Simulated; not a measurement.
# TiCdC6N6: further runs on a relaxed guess

Aim: for this structure of TiCdC6N6, see whether it has a gap, which orbitals make up the states near it and how charge is shared.

Computed with an electronic-structure code (DFT PBE, scalar-relativistic, plane waves, PAW, unless a step's input says otherwise).

### Step 1. Starting point

Symmetry: Fm-3m, No. 225, cubic system. The conventional cell has a = 11.296 Å, b = 11.296 Å, c = 11.296 Å, α = 90.00°, β = 90.00°, γ = 90.00°. Around Ti (site symmetry m-3m) lie 6 N at 2.04 Å. Cd (site symmetry m-3m) has 6 C at 2.44 Å as nearest neighbours. C (site symmetry 4mm) is surrounded by 1 N at 1.17 Å. Around N (site symmetry 4mm) lie 1 C at 1.17 Å.

As a file:

```cif
data_structure
_symmetry_space_group_name_H-M 'P 1'
_symmetry_Int_Tables_number 1
_cell_length_a 7.9872
_cell_length_b 7.9872
_cell_length_c 7.9872
_cell_angle_alpha 60.000
_cell_angle_beta 60.000
_cell_angle_gamma 60.000
_cell_volume 360.30
loop_
_atom_site_label
_atom_site_type_symbol
_atom_site_fract_x
_atom_site_fract_y
_atom_site_fract_z
_atom_site_occupancy
Ti1 Ti 0.50000 0.50000 0.50000 1
Cd1 Cd 0.00000 0.00000 0.00000 1
C1 C 0.78438 0.21562 0.21562 1
C2 C 0.21562 0.78438 0.21562 1
C3 C 0.21562 0.21562 0.78438 1
C4 C 0.21562 0.78438 0.78438 1
C5 C 0.78438 0.21562 0.78438 1
C6 C 0.78438 0.78438 0.21562 1
N1 N 0.68039 0.31961 0.31961 1
N2 N 0.31961 0.68039 0.31961 1
N3 N 0.31961 0.31961 0.68039 1
N4 N 0.31961 0.68039 0.68039 1
N5 N 0.68039 0.31961 0.68039 1
N6 N 0.68039 0.68039 0.31961 1
```

The cell was relaxed beforehand at this level, from a generated guess; it is a trial structure. At a tolerance of 0.02 Å it has space group Fm-3m (No. 225); it has 25.74 Å³/atom, an uncorrected energy of +0.33 eV/atom over the elements.

### Step 2. Bands, states and charges

Input file input.yaml:

```yaml
crystal:
  lattice:
    - [0.0, 5.6477811101, 5.6477811101]
    - [5.6477811101, 0.0, 5.6477811101]
    - [5.6477811101, 5.6477811101, 0.0]
  atoms:
    - { symbol: Ti, position: [0.5, 0.5, 0.5] }
    - { symbol: Cd, position: [0.0, 0.0, 0.0] }
    - { symbol: C, position: [0.7843816942, 0.2156183058, 0.2156183058] }
    - { symbol: C, position: [0.2156183058, 0.7843816942, 0.2156183058] }
    - { symbol: C, position: [0.2156183058, 0.2156183058, 0.7843816942] }
    - { symbol: C, position: [0.2156183058, 0.7843816942, 0.7843816942] }
    - { symbol: C, position: [0.7843816942, 0.2156183058, 0.7843816942] }
    - { symbol: C, position: [0.7843816942, 0.7843816942, 0.2156183058] }
    - { symbol: "N", position: [0.6803861417, 0.3196138583, 0.3196138583] }
    - { symbol: "N", position: [0.3196138583, 0.6803861417, 0.3196138583] }
    - { symbol: "N", position: [0.3196138583, 0.3196138583, 0.6803861417] }
    - { symbol: "N", position: [0.3196138583, 0.6803861417, 0.6803861417] }
    - { symbol: "N", position: [0.6803861417, 0.3196138583, 0.6803861417] }
    - { symbol: "N", position: [0.6803861417, 0.6803861417, 0.3196138583] }
basis:
  ecutwfc: 420
kpoints:
  mp_grid: { grid: [4, 4, 4] }
  band_path:
    path:
      - [[0.0, 0.0, 0.0], [0.5, 0.0, 0.5], [0.625, 0.25, 0.625]]
      - [[0.375, 0.375, 0.75], [0.0, 0.0, 0.0], [0.5, 0.5, 0.5], [0.5, 0.25, 0.75], [0.5, 0.0, 0.5]]
    npoints: 10
hamiltonian:
  xc: pbe
scf:
  occupations: { method: gaussian, width: 0.02 }
  n_extra_bands: 35
output:
  forces: true
  stress: true
  eigenvalues: true
  populations: true
  dos: { projected: true, de: 0.02, nscf_kmesh: { grid: [6, 6, 6] } }
  bader: false
  write_density: true
  write_potential: true
  elf: true
  volumetric_format: npy
```

Launch:

```console
$ dft run input.yaml --threads 1 --pin off --max-ram 2560MiB --backend cpu --events-out ev --progress --plain --runs-dir out
```

The program printed:

```text
Warning: RAYON_NUM_THREADS=1 ignored (pool sized by the plan → 1); use --threads N
scf.n_extra_bands = 35 over 43 filled bands (N_el = 86.0): the run solves 78 bands
Engine: dft, x86_64-unknown-linux-gnu
Pseudopotentials: kind: paw
Pseudopotential: Ti, paw, valence charge 12, recommended cutoff 420 eV (normal), Ti.paw
Pseudopotential: Cd, paw, valence charge 20, recommended cutoff 420 eV (normal), Cd.paw
Pseudopotential: C, paw, valence charge 4, recommended cutoff 420 eV (normal), C.paw
Pseudopotential: N, paw, valence charge 5, recommended cutoff 420 eV (normal), N.paw
Functional definition: PBE
  parameter kappa = 0.804
  parameter beta = 0.06672455060314922
  exchange = pbe_x(kappa = kappa, mu = beta*pi^2/3)
  correlation = pbe_c(beta = beta)
Crystal: 14 atoms, lattice volume = 360.299 Å³
Basis set: ecut = 420 eV, 7119 PW (Γ), exchange–correlation on 108×108×108 points (8 copies of the dense FFT grid, shifted against one another)
Bands: 78, of which v1, the nominal top of the filled ones, is band 43 counted from 1 (42 counted from 0)
Symmetry: 48 space group operations
Space group: Fm-3m (ITA 225), of the structure as read, at distance tolerance 7.1e-5 Å
k-points: 8 of 64
Non-local potential: Ti, projectors of the file, l = 0: 3, l = 1: 2, l = 2: 3, l = 3: 1
Non-local potential: Cd, projectors of the file, l = 0: 3, l = 1: 2, l = 2: 2, l = 3: 1
Non-local potential: C, projectors of the file, l = 0: 2, l = 1: 2, l = 2: 1
Non-local potential: N, projectors of the file, l = 0: 2, l = 1: 2, l = 2: 1
PAW form: soft (Blöchl's): semilocal exchange-correlation on the pseudo side does not see the compensation charge
PAW one-centre angular grid: Ti, 590 points (default); XC on 64 Gauss nodes
PAW one-centre angular grid: Cd, 590 points (default); XC on 64 Gauss nodes
PAW one-centre angular grid: C, 110 points (default); XC on 64 Gauss nodes
PAW one-centre angular grid: N, 110 points (default); XC on 64 Gauss nodes
Initial density: superposition of atomic densities (neutral atoms: chi_scale 0, normalization atom), corrected by the library's trained network
Initial wavefunctions: pseudopotential atomic-orbital guess
Functional: x = pbe(κ = 0.804, μ = 0.2195149727645171), c = pbe(β = 0.06672455060314922)
SCF iter   1: F=—  HF=-14559.230187 eV  |F-HF|=—  |Δ(HF+E_count)|=         —  Δρ=9.77e-3  dr2=4.63e-1  ethr=1.77e-3  ⟨swp⟩=6.0  Hψ=2736  notcnv=0  defer=66
preconditioner: auto → Resta (q_TF=auto, 2.149 Å⁻¹)  ε∞=2.4  [insulator: Δε(μ)=1.846 eV  Ē_g=13.774 eV  σ=0.020 eV  W_gap=1.00  n_scr=58 (ndim 8)  ℏωp=16.4 eV  f_vac=0.415  D(μ)=0.00/eV (n_scr^D=0)  ε∞_Penn≈2.4  vacuum switching on, ρ_ref=1.4e-2 e/Å³]
SCF iter   2: F=—  HF=-14559.218392 eV  |F-HF|=—  |Δ(HF+E_count)|=   1.18e-2  Δρ=7.23e-3  dr2=2.57e-1  ethr=5.39e-4  ⟨swp⟩=3.0  Hψ=1104  notcnv=0  defer=240
SCF iter   3: F=—  HF=-14559.180357 eV  |F-HF|=—  |Δ(HF+E_count)|=   3.80e-2  Δρ=2.13e-3  dr2=1.43e-2  ethr=2.99e-4  ⟨swp⟩=3.2  Hψ=569  notcnv=0  defer=240
SCF iter   4: F=—  HF=-14559.187965 eV  |F-HF|=—  |Δ(HF+E_count)|=   7.61e-3  Δρ=1.37e-3  dr2=1.12e-2  ethr=1.66e-5  ⟨swp⟩=2.0  Hψ=646  notcnv=0  defer=240
SCF iter   5: F=—  HF=-14559.186835 eV  |F-HF|=—  |Δ(HF+E_count)|=   1.13e-3  Δρ=3.54e-4  dr2=6.52e-4  ethr=1.31e-5  ⟨swp⟩=2.0  Hψ=546  notcnv=0  defer=240
SCF iter   6: F=—  HF=-14559.186758 eV  |F-HF|=—  |Δ(HF+E_count)|=   7.78e-5  Δρ=2.18e-4  dr2=2.50e-4  ethr=7.58e-7  ⟨swp⟩=2.0  Hψ=736  notcnv=0  defer=240
SCF iter   7: F=—  HF=-14559.186734 eV  |F-HF|=—  |Δ(HF+E_count)|=   2.35e-5  Δρ=1.20e-4  dr2=8.45e-5  ethr=2.91e-7  ⟨swp⟩=1.0  Hψ=384  notcnv=0  defer=240
SCF iter   8: F=—  HF=-14559.186641 eV  |F-HF|=—  |Δ(HF+E_count)|=   9.28e-5  Δρ=3.52e-5  dr2=6.41e-6  ethr=9.83e-8  ⟨swp⟩=1.0  Hψ=624  notcnv=0  defer=240
SCF iter   9: F=-14559.186640 eV  HF=-14559.186640 eV  |F-HF|=8.17e-9  |Δ(HF+E_count)|=   8.57e-7  Δρ=4.67e-6  dr2=3.20e-8  ethr=1.16e-10  ⟨swp⟩=17.5  Hψ=5583  notcnv=0
SCF 1 converged in 9 iterations: F = -14559.186640 eV  dr2 = 3.20e-8
NSCF: frozen V_eff on 62 k-points
NSCF: frozen V_eff on 16 k-points
WARN: The output density's exchange-correlation potential varies sharply where the density is thin. Do not read a vacuum level from v_tot or v_xc, or from such a field of the output density. On a cell that repeats whose density bears no net charge and no dipole along the vacuum's axis use v_es (v_loc + v_h of the components); under efield.dipole_correction with no amplitude use v_es + v_field, which holds any external_charges[].barrier, or the levels of the report's work_function block, which leave it out; under a non-zero efield.amplitude the vacuum is tilted and has no level; on a cell that repeats and bears such a dipole with no correction it is tilted too, and efield.dipole_correction with no amplitude gives each side of its ramp a level where efield: is served; in a cell that repeats whose density bears a net charge (total_charge, or a fill off its count) it is curved and has none; of a slab under crystal.periodic whose density bears no net charge use v_es, which has a level on each side, short of where the two are joined; of another it falls or rises all the way out and has none; of a slab beside external_charges read slab_vacuum_level instead, which it has where they leave it neutral. The grid or the basis barely resolves most such structure, and the values can differ between equally converged runs; as a rule a tighter scf.convergence.dr2_threshold does not remove it. Where the density itself ripples (under the LDA too) a higher basis.ecutwfc lessens it. The files hold the spikes' plane waves up to the density's cutoff. Files: v_tot_of_output_density and the like, and their columns of v_z.tsv (output.write_potential); v_xc_of_output_density and the like, and their columns of v_comp_z.tsv (output.write_potential_components). Measured: with its Gaussian average of σ = 0.25 Å subtracted twice, the exchange-correlation potential is over 0.1 eV at 1876 of the grid points where the equally averaged density (valence and model cores) is under 1e-3 e/Å³, and 1.43 eV at the most among them, at an averaged density of 8.3e-4 e/Å³. The input density's (outcome.potential() and, of a run that writes arrays, v_tot and v_xc) is over 0.1 eV, so measured, at 1876 points of its own thin density, 1.43 eV at the most. See output.write_potential in the manual, Limitations
SCF converged after 9 iterations
Free energy (F): -14559.186640 eV
Harris-Foulkes:  -14559.186640 eV  (|F-HF|=8.17e-9)
Internal energy: -14559.186640 eV  (E = F + TS)
E sigma→0 (E₀):  -14559.186640 eV
Fermi energy:    -1.185989 eV
--- Per-component energies (eV) ---
  E_band       = -1436.333371
  E_kinetic    = 2045.584326
  E_local      = -12265.012236  (includes V_loc(G=0)·N_el)
  E_nonlocal   = 491.492916
  E_hartree    = 5139.272518
  E_xc         = -900.185871
  E_vxc        = -1126.444787  (∫ρ·V_xc dr)
  E_paw        = -6486.774216  (= ΣΔE_a)
  E_vpaw       = -860.507745  (= ΣTr[D̂ρ^β])
  E_aug_tail   = 0.000798  (compensation charges beyond the density's cutoff)
  E_ewald      = -2583.564875
  E_smearing   = -0.000000  (= −TS)
  E_closure    = -0.000000  (closes the sum)
  Σ components = -14559.186640   (vs F -14559.186640, Δ=0.00e0)
--- Forces (eV/Å), atoms counted from 1 ---
  atom   1  Ti     0.00000000     0.00000000     0.00000000
  atom   2  Cd     0.00000000    -0.00000000     0.00000000
  atom   3  C     -0.00032183     0.00000000     0.00000000
  atom   4  C     -0.00000000    -0.00032183     0.00000000
  atom   5  C      0.00000000     0.00000000    -0.00032183
  atom   6  C      0.00032183    -0.00000000     0.00000000
  atom   7  C     -0.00000000     0.00032183     0.00000000
  atom   8  C      0.00000000     0.00000000     0.00032183
  atom   9  N      0.00061875    -0.00000000     0.00000000
  atom  10  N      0.00000000     0.00061875    -0.00000000
  atom  11  N      0.00000000    -0.00000000     0.00061875
  atom  12  N     -0.00061875     0.00000000     0.00000000
  atom  13  N     -0.00000000    -0.00061875    -0.00000000
  atom  14  N     -0.00000000     0.00000000    -0.00061875
  max |Σ_I F_I| component: 2.20e-18 eV/Å
--- Stress (GPa, compression-positive) ---
        0.014926       0.000000       0.000000
        0.000000       0.014926       0.000000
        0.000000       0.000000       0.014926
  P = ⅓ Tr σ = 0.0149 GPa (0.149 kbar)
--- Band table (eV; the first three rows and the last of 8) ---
  k-point 0: bands = ["-101.2763", "-62.3590", "-62.3590", "-62.3590", "-59.5581", "-35.7316", "-35.7316", "-35.7316", "-18.2335", "-18.0161", "-18.0161", "-18.0161", "-18.0081", "-18.0081", "-8.8634", "-8.2104", "-8.2104", "-7.3839", "-7.3839", "-7.2826", "-7.2826", "-7.2826", "-7.1635", "-7.1635", "-7.1635", "-5.9157", "-4.9895", "-4.9895", "-4.9895", "-4.0733", "-4.0733", "-4.0733", "-3.9577", "-3.9577", "-3.9577", "-3.7787", "-3.7787", "-3.7787", "-3.5544", "-3.5544", "-3.5544", "-2.1840", "-2.1840", "-0.4568", "-0.4568", "-0.4568", "2.9134", "2.9134", "3.7205", "3.7205", "3.7205", "3.9051", "3.9051", "3.9051", "4.0639", "4.5162", "4.5162", "4.5162", "5.5402", "5.5402", "5.5402", "5.7913", "6.1945", "7.9314", "7.9314", "7.9314", "8.1550", "8.1550", "8.7878", "8.7878", "8.7878", "10.3012", "10.3012", "10.3012", "10.5482", "10.5482", "10.5482", "11.7837"]
  k-point 1: bands = ["-101.2763", "-62.3590", "-62.3590", "-62.3590", "-59.5581", "-35.7316", "-35.7316", "-35.7316", "-18.2275", "-18.0228", "-18.0150", "-18.0150", "-18.0092", "-18.0092", "-8.7964", "-8.1489", "-8.1489", "-7.6541", "-7.6541", "-7.3830", "-7.2810", "-7.2810", "-7.2772", "-6.9008", "-6.9008", "-5.6822", "-5.0086", "-4.9773", "-4.9773", "-4.0795", "-4.0795", "-4.0697", "-4.0115", "-4.0115", "-3.9678", "-3.9678", "-3.9257", "-3.8707", "-3.5924", "-3.5029", "-3.5029", "-2.0439", "-2.0439", "-0.4154", "-0.4040", "-0.4040", "2.8607", "2.8607", "3.5018", "3.6896", "3.6896", "4.0064", "4.0064", "4.0288", "4.3261", "4.5922", "4.5922", "4.6603", "5.2376", "5.2376", "5.3872", "5.7999", "6.1936", "7.5645", "7.8184", "7.8184", "7.9545", "7.9545", "8.6878", "9.3846", "9.3846", "10.0200", "10.5667", "10.6339", "10.6339", "10.6598", "10.6598", "11.4854"]
  k-point 2: bands = ["-101.2763", "-62.3590", "-62.3590", "-62.3590", "-59.5581", "-35.7316", "-35.7316", "-35.7316", "-18.2210", "-18.0299", "-18.0125", "-18.0125", "-18.0117", "-18.0117", "-8.7160", "-8.0176", "-8.0176", "-7.8873", "-7.8873", "-7.5757", "-7.2794", "-7.2794", "-7.2775", "-6.7392", "-6.7392", "-5.4583", "-5.0412", "-4.9679", "-4.9679", "-4.1853", "-4.1853", "-4.1010", "-4.1010", "-4.0551", "-3.9850", "-3.9539", "-3.9539", "-3.8841", "-3.6396", "-3.5092", "-3.5092", "-1.9146", "-1.9146", "-0.3735", "-0.3511", "-0.3511", "2.8129", "2.8129", "3.3582", "3.6009", "3.6009", "4.0796", "4.2872", "4.2872", "4.7404", "4.7404", "4.7495", "4.7495", "4.7578", "4.9679", "5.0709", "5.5913", "6.0704", "7.7318", "7.7318", "7.7634", "7.8338", "7.8338", "8.1177", "9.8724", "10.1998", "10.1998", "10.7588", "10.7588", "10.9025", "10.9986", "11.0691", "11.0691"]
  k-point 7: bands = ["-101.2763", "-62.3590", "-62.3590", "-62.3590", "-59.5581", "-35.7316", "-35.7316", "-35.7316", "-18.2180", "-18.0272", "-18.0168", "-18.0168", "-18.0108", "-18.0101", "-8.7791", "-8.1688", "-8.0250", "-7.8977", "-7.5217", "-7.2814", "-7.2814", "-7.2774", "-7.1246", "-7.1246", "-6.9299", "-5.6642", "-4.9741", "-4.9741", "-4.8841", "-4.4445", "-4.4445", "-4.3560", "-4.0479", "-3.9943", "-3.9943", "-3.7337", "-3.6934", "-3.6934", "-3.6930", "-3.3191", "-3.3191", "-2.1416", "-1.9989", "-0.3613", "-0.3613", "-0.2672", "2.7373", "2.8428", "3.6173", "3.6173", "3.9810", "3.9881", "3.9881", "4.0927", "4.1264", "4.5810", "4.5810", "5.1156", "5.1246", "5.1810", "5.1810", "5.8760", "5.8760", "6.6268", "7.0621", "7.9878", "7.9878", "8.9846", "9.0259", "9.9102", "9.9102", "9.9204", "10.2775", "10.3650", "10.3650", "10.3679", "11.3802", "11.6321"]
--- Löwdin populations: 14 sites ---
  site symbol       q [e]
     0     Ti     10.6546
     1     Cd     18.5501
     2      C      4.0935
     3      C      4.0935
     4      C      4.0935
     5      C      4.0935
     6      C      4.0935
     7      C      4.0935
     8      N      5.2366
     9      N      5.2366
    10      N      5.2366
    11      N      5.2366
    12      N      5.2366
    13      N      5.2366
  spilling = 0.009475 (of n_electrons = 86.000000)
```

Run time: 36 s. Hardware: 1 thread of Intel Xeon 6975P-C (Granite Rapids), shared host; peak memory 1.2 GiB.

Site by site:

| atom | Löwdin electrons |
| --- | --- |
| Ti1 | 10.65 |
| Cd2 | 18.55 |
| C3 | 4.09 |
| C4 | 4.09 |
| C5 | 4.09 |
| C6 | 4.09 |
| C7 | 4.09 |
| C8 | 4.09 |
| N9 | 5.24 |
| N10 | 5.24 |
| N11 | 5.24 |
| N12 | 5.24 |
| N13 | 5.24 |
| N14 | 5.24 |

The Löwdin counts miss 0.81 of the 86 electrons, which the atomic orbitals do not span, so they are no charges.

bands.tsv at the labelled points (eV, zero at the valence-band top; the bands nearest the gap):

```
point  band 40  band 41  band 42  band 43  band 44  band 45  band 46  band 47
    Γ    -1.64    -1.64    -0.27    -0.27     1.46     1.46     1.46     4.83
    X    -1.51    -1.35    -0.26    -0.21     1.46     1.65     1.65     4.59
    U    -1.56    -1.38    -0.18    -0.12     1.51     1.62     1.62     4.64
    K    -1.56    -1.38    -0.18    -0.12     1.51     1.62     1.62     4.64
    Γ    -1.64    -1.64    -0.27    -0.27     1.46     1.46     1.46     4.83
    L    -1.59    -1.59     0.00     0.00     1.54     1.56     1.56     4.73
    W    -1.40    -1.40    -0.23    -0.08     1.55     1.55     1.65     4.65
    X    -1.51    -1.35    -0.26    -0.21     1.46     1.65     1.65     4.59
```

Highest filled and lowest empty level along the path:

```
distance (1/Å)  highest filled (eV)  lowest empty (eV)
          0.00                -0.27               1.46
          0.22                -0.10               1.46
          0.45                -0.15               1.46
          0.60                -0.21               1.46
          0.67                -0.20               1.48
          0.75                -0.12               1.51
          0.93                 0.00               1.55
          1.17                -0.15               1.48
          1.39                -0.26               1.46
          1.58                -0.13               1.50
          1.78                -0.01               1.54
          1.94                -0.02               1.55
          2.10                -0.06               1.55
          2.25                -0.09               1.54
          2.36                -0.16               1.49
          2.47                -0.21               1.46
```

Counts of states by energy window (eV from the valence-band top), total and by projection:

```
from  to  total  Ti 3d  Cd 4d  C 2s  C 2p  N 2p
  -6  -5  14.00   0.52   7.39  0.89  0.53  3.19
  -5  -4   1.74   0.01   0.30  0.10  0.04  0.91
  -4  -3   7.35   0.75   0.03  0.24  2.09  3.64
  -3  -2  13.18   0.21   0.05  0.90  5.14  6.59
  -2  -1  11.46   0.07   0.03  1.20  4.51  5.28
  -1   0   3.97   0.08   0.47  1.66  1.38  0.25
   0   1   0.03   0.00   0.00  0.01  0.01  0.00
   1   2   6.00   4.58   0.01  0.01  1.30  0.09
   2   3   0.00   0.00   0.00  0.00  0.00  0.00
   3   4   0.00   0.00   0.00  0.00  0.00  0.00
   4   5   4.00   2.41   0.00  0.02  0.10  0.48
   5   6   9.94   0.24   0.03  0.09  5.48  3.40
   6   7  12.58   0.29   0.00  0.36  6.00  3.82
```

Below -6 eV lie 34 or so more states.

Density in a lattice plane of the grid's cell (edges 7.99 and 7.99 Å, at 0.216 of the third edge), which holds C.

Values in e/Å³, 12 rows by 12 columns:
```
0.11 0.25 0.32 0.11 0.03 0.01 0.01 0.06 0.21 0.34 0.15 0.10
0.09 0.44 1.60 1.03 0.27 0.05 0.02 0.13 0.64 1.39 0.99 0.15
0.05 0.14 1.02 2.01 1.51 0.32 0.05 0.14 0.94 2.23 1.39 0.34
0.04 0.02 0.12 0.47 0.92 0.58 0.10 0.06 0.36 0.94 0.64 0.21
0.02 0.01 0.01 0.04 0.11 0.16 0.08 0.04 0.06 0.14 0.13 0.06
0.00 0.00 0.00 0.00 0.01 0.02 0.03 0.08 0.10 0.05 0.02 0.01
0.00 0.00 0.00 0.00 0.00 0.00 0.02 0.16 0.58 0.32 0.05 0.01
0.00 0.00 0.00 0.00 0.00 0.00 0.01 0.11 0.92 1.51 0.27 0.03
0.01 0.00 0.00 0.00 0.00 0.00 0.00 0.04 0.47 2.01 1.03 0.11
0.03 0.00 0.00 0.00 0.00 0.00 0.00 0.01 0.12 1.02 1.60 0.32
0.04 0.01 0.00 0.00 0.00 0.00 0.00 0.01 0.02 0.14 0.44 0.25
0.06 0.04 0.03 0.01 0.00 0.00 0.00 0.02 0.04 0.05 0.09 0.11
```
Columns run along the first of these edges and rows up along the second, over one cell in 12 and 12 even steps from the bottom left corner. Atoms in the plane (fractional): C at (0.78, 0.22), C at (0.22, 0.78), C at (0.78, 0.78).

ELF in the same plane.

Values, 12 rows by 12 columns:
```
0.13 0.81 0.78 0.45 0.19 0.01 0.07 0.33 0.65 0.88 0.37 0.09
0.11 0.89 0.74 0.59 0.61 0.20 0.03 0.49 0.70 0.41 0.94 0.37
0.07 0.61 0.79 0.31 0.83 0.66 0.05 0.46 0.77 0.74 0.41 0.88
0.24 0.06 0.61 0.63 0.78 0.74 0.38 0.11 0.69 0.77 0.70 0.65
0.17 0.01 0.07 0.28 0.44 0.53 0.22 0.03 0.11 0.46 0.49 0.33
0.05 0.00 0.00 0.03 0.07 0.05 0.02 0.22 0.38 0.05 0.03 0.07
0.00 0.00 0.00 0.00 0.00 0.00 0.05 0.53 0.74 0.66 0.20 0.01
0.01 0.00 0.00 0.00 0.00 0.00 0.07 0.44 0.78 0.83 0.61 0.19
0.09 0.00 0.00 0.00 0.00 0.00 0.03 0.28 0.63 0.31 0.59 0.45
0.24 0.01 0.00 0.00 0.00 0.00 0.00 0.07 0.61 0.79 0.74 0.78
0.16 0.01 0.01 0.00 0.00 0.00 0.00 0.01 0.06 0.61 0.89 0.81
0.06 0.16 0.24 0.09 0.01 0.00 0.05 0.17 0.24 0.07 0.11 0.13
```
Columns run along the first of these edges and rows up along the second, over one cell in 12 and 12 even steps from the bottom left corner. Atoms in the plane (fractional): C at (0.78, 0.22), C at (0.22, 0.78), C at (0.78, 0.78).

Both are smooth fields of the valence electrons: close to the nuclei they are not physical.


### Step 3. Outcome

```
quantity                          value
     gap  1.46 eV, indirect on the path
```

**Reading.** Of the projected weight, the top eV of the valence band is C 2s (43 %) and C 2p (36 %), and the lowest eV of the conduction band Ti 3d (76 %).
